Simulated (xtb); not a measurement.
**CH6MgOSi (SMILES [CH3][Mg][O][SiH3]) at GFN1-xTB**

What is the energy change on altering one bond length of CH6MgOSi at GFN1-xTB? 

Program for the calculation: xtb 6.7.1.

15 further runs of the same task are left out: 15 set aside as unsound or not needed.

## 1. The structure to begin with

CH6MgOSi has 10 atoms, charge 0, and is taken as a singlet. SMILES: `[CH3][Mg][O][SiH3]`. The coordinates come from a PBE0-D4/def2-TZVP relaxation.

Bond lengths: C1–Mg2 2.069 Å, Mg2–O3 1.799 Å, O3–Si4 1.610 Å, C1–H5 1.094 Å, C1–H6 1.094 Å, C1–H7 1.094 Å, Si4–H8 1.494 Å, Si4–H9 1.494 Å, Si4–H10 1.493 Å. Some angles: C1–Mg2–O3 179.9°, Mg2–O3–Si4 179.9°, Mg2–C1–H5 111.5°, Mg2–C1–H6 111.5°, Mg2–C1–H7 111.5°, O3–Si4–H8 111.6°, O3–Si4–H9 111.6°, O3–Si4–H10 111.6°, H5–C1–H6 107.4°, H5–C1–H7 107.4°.

## 2. Energy and forces at GFN1-xTB

Contents of start.xyz:

```xyz
10
start
C     -0.546800     2.432300    -1.324800
Mg    -0.141100     0.649700    -0.356200
O      0.213300    -0.900300     0.486200
Si     0.527900    -2.286900     1.240900
H      0.037600     2.531000    -2.244300
H     -0.310600     3.294200    -0.694000
H     -1.602800     2.508500    -1.599500
H      1.988900    -2.448800     1.505400
H     -0.173400    -2.367000     2.557200
H      0.090200    -3.463800     0.432300
```

Started as:

```bash
$ xtb start.xyz --grad --json --gfn1 -c 0 > xtb.out
```

What it wrote:

```text
* xtb version 6.7.1
[...]
[WARNING] Please study the warnings concerning your input carefully
-1- prog_main_parseArguments: The use of '--gfn1' is discouraged, please use '--gfn 1' next time
########################################################################
[...]
          :  # basis functions                  34          :
[...]
          :  # electrons                        22          :
[...]
          :  Hamiltonian                  GFN1-xTB          :
[...]
          :  net charge                          0          :
          :  unpaired electrons                  0          :
[...]
   *** convergence criteria satisfied after 12 iterations ***
[...]
         ::                     SUMMARY                     ::
         :::::::::::::::::::::::::::::::::::::::::::::::::::::
         :: total energy             -12.701163404041 Eh    ::
         :: gradient norm              0.030449943128 Eh/a0 ::
         :: HOMO-LUMO gap              3.119523709458 eV    ::
         ::.................................................::
         :: SCC energy               -12.798276606647 Eh    ::
         :: -> electrostatic           0.070660888546 Eh    ::
         :: repulsion energy           0.099534210179 Eh    ::
         :: dispersion energy         -0.002421007573 Eh    ::
         :: halogen bond corr.         0.000000000000 Eh    ::
         :: add. restraining           0.000000000000 Eh    ::
         :: total charge               0.000000000000 e     ::
         :::::::::::::::::::::::::::::::::::::::::::::::::::::
[...]
        11        2.0000           -0.4178316             -11.3698 (HOMO)
        12                         -0.3031912              -8.2503 (LUMO)
[...]
     #   Z sym  total        # sym  WBO       # sym  WBO       # sym  WBO
 ---------------------------------------------------------------------------
     1   6      3.937 --     2      0.996     7      0.951     6      0.951
                             5      0.951
     2  12      1.895 --     1      0.996     3      0.641
     3   8      2.334 --     4      1.573     2      0.641
     4  14      4.454 --     3      1.573     8      0.928    10      0.928
                             9      0.928
     5   1      0.996 --     1      0.951
     6   1      0.996 --     1      0.951
     7   1      0.996 --     1      0.951
     8   1      0.986 --     4      0.928
     9   1      0.986 --     4      0.928
    10   1      0.986 --     4      0.928
 ---------------------------------------------------------------------------
[...]
          | TOTAL ENERGY              -12.701163404041 Eh   |
          | GRADIENT NORM               0.030449943128 Eh/α |
          | HOMO-LUMO GAP               3.119523709458 eV   |
           -------------------------------------------------
[...]
```

Standard error:

```text
normal termination of xtb
```

It took 0.022 s on 1 thread of Arm Neoverse V2, shared host.

## 3. The distorted shape at the same level

Contents of xcontrol:

```
$chrg 0
$spin 0
$end
```

Contents of in.coord:

```
$coord angs
    -0.0188030     2.3942000    -1.1874510  C
     0.3868970     0.6116000    -0.2188510  Mg
     0.7412970    -0.9384000     0.6235490  O
     1.0558970    -2.3250000     1.3782490  Si
     0.5655970     2.4929000    -2.1069510  H
     0.2173970     3.2561000    -0.5566510  H
    -1.6028000     2.5085000    -1.5995000  H
     2.5168970    -2.4869000     1.6427490  H
     0.3545970    -2.4051000     2.6945490  H
     0.6181970    -3.5019000     0.5696490  H
$end
```

Started as:

```bash
$ xtb in.coord -I xcontrol --grad --gfn1 | tee run.log
```

What it wrote, shortened:

```text
* xtb version 6.7.1
[...]
[WARNING] Please study the warnings concerning your input carefully
-1- prog_main_parseArguments: The use of '--gfn1' is discouraged, please use '--gfn 1' next time
########################################################################
[...]
          :  # basis functions                  34          :
[...]
          :  # electrons                        22          :
[...]
          :  Hamiltonian                  GFN1-xTB          :
[...]
          :  net charge                          0          :
          :  unpaired electrons                  0          :
[...]
   *** convergence criteria satisfied after 13 iterations ***
[...]
         ::                     SUMMARY                     ::
         :::::::::::::::::::::::::::::::::::::::::::::::::::::
         :: total energy             -12.628275325408 Eh    ::
         :: gradient norm              0.114378267184 Eh/a0 ::
         :: HOMO-LUMO gap              2.992372636766 eV    ::
         ::.................................................::
         :: SCC energy               -12.709236430314 Eh    ::
         :: -> electrostatic           0.070239882903 Eh    ::
         :: repulsion energy           0.083606317104 Eh    ::
         :: dispersion energy         -0.002645212199 Eh    ::
         :: halogen bond corr.         0.000000000000 Eh    ::
         :: add. restraining           0.000000000000 Eh    ::
         :: total charge              -0.000000000000 e     ::
         :::::::::::::::::::::::::::::::::::::::::::::::::::::
[...]
        11        2.0000           -0.4179233             -11.3723 (HOMO)
        12                         -0.3079556              -8.3799 (LUMO)
[...]
          | TOTAL ENERGY              -12.628275325408 Eh   |
          | GRADIENT NORM               0.114378267184 Eh/α |
          | HOMO-LUMO GAP               2.992372636766 eV   |
           -------------------------------------------------
[...]
```

Standard error:

```text
normal termination of xtb
```

It took 0.022 s on 1 thread of Arm Neoverse V2, shared host.

## 4. Results

At GFN1-xTB:

| quantity | value |
| --- | --- |
| first shape: total energy | -12.70116 Eh |
| first shape: dipole moment | 4.63 D |
| first shape: HOMO energy | -11.37 eV |
| first shape: LUMO energy | -8.25 eV |
| first shape: HOMO–LUMO gap | 3.12 eV |
| first shape: dispersion energy | -6.36 kJ/mol |
| first shape: largest force on an atom | 0.894 eV/Å |
| distorted shape: total energy | -12.62828 Eh |
| distorted shape: dipole moment | 4.42 D |
| distorted shape: HOMO energy | -11.37 eV |
| distorted shape: LUMO energy | -8.38 eV |
| distorted shape: HOMO–LUMO gap | 2.99 eV |
| distorted shape: dispersion energy | -6.95 kJ/mol |
| distorted shape: largest force on an atom | 4.520 eV/Å |
| energy change with the C1–H7 bond stretched from 1.094 to 1.641 Å | 1.983 eV |

With the C1–H7 bond stretched from 1.094 to 1.641 Å the energy rises by 1.98 eV (46 kcal/mol). The first shape isn't relaxed at this level, so the change isn't measured from a minimum. The largest force (first shape) is 0.89 eV/Å: the shape isn't a stationary point for this species at this level. Mulliken charges (first shape) run from -0.54 on O3 to +0.55 on Mg2. Mulliken charges (distorted shape) run from -0.54 on O3 to +0.54 on Mg2.
